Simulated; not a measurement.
# CH5BO2S, SMILES BSC(O)O: harmonic frequencies at the relaxed geometry

Computed with the Python package of the program (0.2.0).

`ch5bo2s.py`:
```python
# -*- coding: utf-8 -*-
'''Vibrations of CH5BO2S.'''

import dft as az
from ase import Atoms
from ase.thermochemistry import IdealGasThermo
import numpy as np


def main():
    geometry = (
        az.Crystal.molecule()
        .atom('B', (-1.3545, 0.4926, 1.2027))
        .atom('S', (0.0072, 1.3505, 0.241))
        .atom('C', (0.4278, -0.1327, -0.74))
        .atom('O', (1.2252, -1.039, 0.0811))
        .atom('O', (1.2765, 0.2332, -1.8206))
        .atom('H', (-2.4979, 0.5701, 0.747))
        .atom('H', (-1.1629, 0.001, 2.2239))
        .atom('H', (-0.4194, -0.5859, -1.1556))
        .atom('H', (0.4706, -1.5582, 0.6165))
        .atom('H', (2.1106, 0.6173, -1.393))
    )

    base = geometry.calculation()
    base = base.basis(gaussian='def2-SVP')
    base = base.functional('pbe0')
    symbols = [site.symbol for site in geometry.cartesian_sites]
    start = np.array([site.position_ang for site in geometry.cartesian_sites], dtype=float)
    r = base.relax(force_tolerance=0.003, max_steps=100).run(threads=1, backend='cpu').report
    end = np.array(r['positions_ang'])

    print('bond        before    after (A)')
    for i, j in [(0, 1), (0, 5), (0, 6), (1, 2), (2, 3), (2, 4), (2, 7), (3, 8), (4, 9)]:
        d0, d1 = (np.linalg.norm(xyz[i] - xyz[j]) for xyz in (start, end))
        print(f'{symbols[i]}{i}-{symbols[j]}{j}'.ljust(10), f'{d0:8.4f} {d1:8.4f}')

    # same settings at the minimum
    minimum = az.Crystal.molecule()
    for symbol, xyz in zip(symbols, end):
        minimum = minimum.atom(symbol, xyz.tolist())
    vibrating = minimum.calculation()
    vibrating = vibrating.basis(gaussian='def2-SVP')
    vibrating = vibrating.functional('pbe0').phonons(temperatures=(100, 500, 100))
    vib = vibrating.run(threads=1, backend='cpu').report['vibrations']
    sums = vib['harmonic_sums']
    modes = [m['omega_inv_cm'] for m in sums['modes_at_gamma'] if m['rigid_motion'] == 'no']
    for number, w in enumerate(modes, start=1):
        print(f'mode {number:2d} {w:9.1f} 1/cm {w / 8065.544 * 1000:8.2f} meV')
    print('imaginary modes:', sum(w < 0 for w in modes), ' zero-point energy:', round(sums['zero_point_energy_ev'], 4), 'eV')
    # rigid rotor and ideal gas, symmetry number taken as one
    gas = IdealGasThermo(vib_energies=[w / 8065.544 for w in modes if w > 0], geometry='linear' if len(modes) == 3 * len(symbols) - 5 else 'nonlinear',
                         atoms=Atoms(symbols, positions=end), symmetrynumber=1, spin=0.0)
    print(f'H(298 K) - E = {gas.get_enthalpy(298.15, verbose=False):.4f} eV')
    print(f'S(298 K, 1 bar) = {96485.33 * gas.get_entropy(298.15, 1e5, verbose=False):.1f} J/(mol K) with symmetry number 1')


if __name__ == '__main__':
    main()
```

```console
$ python ch5bo2s.py
bond        before    after (A)
B0-S1        1.8749   1.7602
B0-H5        1.2333   1.2077
B0-H6        1.1494   1.2045
S1-C2        1.8273   1.8982
C2-O3        1.4599   1.3778
C2-O4        1.4219   1.3566
C2-H7        1.0468   1.1045
O3-H8        1.0610   0.9644
O4-H9        1.0130   0.9672
mode  1      26.0 1/cm     3.22 meV
mode  2     223.2 1/cm    27.67 meV
mode  3     261.4 1/cm    32.41 meV
mode  4     323.8 1/cm    40.14 meV
mode  5     346.2 1/cm    42.93 meV
mode  6     411.8 1/cm    51.05 meV
mode  7     482.9 1/cm    59.87 meV
mode  8     598.1 1/cm    74.16 meV
mode  9     688.2 1/cm    85.33 meV
mode 10     797.2 1/cm    98.84 meV
mode 11     854.4 1/cm   105.94 meV
mode 12     923.4 1/cm   114.48 meV
mode 13    1077.1 1/cm   133.54 meV
mode 14    1169.3 1/cm   144.97 meV
mode 15    1178.1 1/cm   146.06 meV
mode 16    1228.9 1/cm   152.37 meV
mode 17    1281.8 1/cm   158.92 meV
mode 18    1378.5 1/cm   170.91 meV
mode 19    1439.6 1/cm   178.49 meV
mode 20    2587.3 1/cm   320.78 meV
mode 21    2704.6 1/cm   335.33 meV
mode 22    3079.1 1/cm   381.76 meV
mode 23    3835.1 1/cm   475.49 meV
mode 24    3877.5 1/cm   480.74 meV
imaginary modes: 0  zero-point energy: 1.9077 eV
H(298 K) - E = 2.1126 eV
S(298 K, 1 bar) = 339.6 J/(mol K) with symmetry number 1
```

Reading the output:
- The settings weren't tested for convergence.
- The frequencies are harmonic and unscaled, in a modest basis. The result belongs to the one conformer reached from this start, and soft torsions count as harmonic oscillators.
- The entropy takes a symmetry number of 1; a symmetric molecule's is lower by R ln(sigma).
- Wall time of the script: 5.4 min on 1 thread of Arm Neoverse V2, with other jobs on the host, peak memory 0.33 GiB.

(A comment or docstring line of the script was reworded after the run, the code is as it ran; lines on the test bed's own set-up are left out of the output.)
